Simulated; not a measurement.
## CH5NOSSi, SMILES C=N[SiH](O)S: vertical energies of changing the electron count, step by step

Computed with the Python package of the program (0.2.0).

The cells in order, each with its output:

```python
import dft


def energy_of(molecule, charge=0, unpaired=0):
    calc = (
        molecule.calculation()
        .basis(gaussian='def2-SVP')
        .functional('R2SCAN0')
    )
    if charge:
        calc = calc.charge(charge)
    if unpaired:
        calc = calc.spin('collinear', total=unpaired)
    return calc.run(threads=1, pin='off').report['free_energy_ev']
```

```python
geometry_ang = [
    ('C', (-1.0117, 1.4984, 0.5281)),
    ('N', (-1.1245, 0.3683, -0.0132)),
    ('Si', (0.2613, -0.6071, 0.1143)),
    ('O', (-0.108, -2.0663, -0.4491)),
    ('S', (1.7878, 0.151, -1.1852)),
    ('H', (-0.1844, 1.9794, 1.0449)),
    ('H', (-1.9128, 2.2079, 0.4536)),
    ('H', (0.7986, -0.6639, 1.5203)),
    ('H', (-0.9984, -1.9968, -0.917)),
    ('H', (2.5752, -0.9223, -1.0937)),
]
system = dft.Crystal.molecule()
for symbol, xyz in geometry_ang:
    system = system.atom(symbol, xyz)
```

```python
# delta-SCF style differences, no relaxation
parent = energy_of(system, 0, 0)
cation = energy_of(system, 1, 1)
print(f'E(N)   = {parent:.5f} eV')
print(f'E(N-1) = {cation:.5f} eV  (1 unpaired)')
print(f'vertical ionisation energy {cation - parent:.3f} eV')
```

    E(N)   = -23355.55544 eV
    E(N-1) = -23346.04148 eV  (1 unpaired)
    vertical ionisation energy 9.514 eV

At this unrelaxed geometry removing an electron costs 9.51 eV.

What to keep in mind:
- Total energies depend on the basis set; only differences at equal settings carry meaning.
- The geometry is a force-field or estimated start, not a minimum of this method, and the basis set is short of its limit. All parts are taken at fixed geometry, without zero-point energy. At an unrelaxed start these energies can be a whole eV from those at the minimum, and a small affinity can change sign.
- Hardware and time: 21 s on 1 thread of Intel(R) Xeon(R) Processor @ 2.30GHz, on a shared host, peak memory 0.44 GiB.
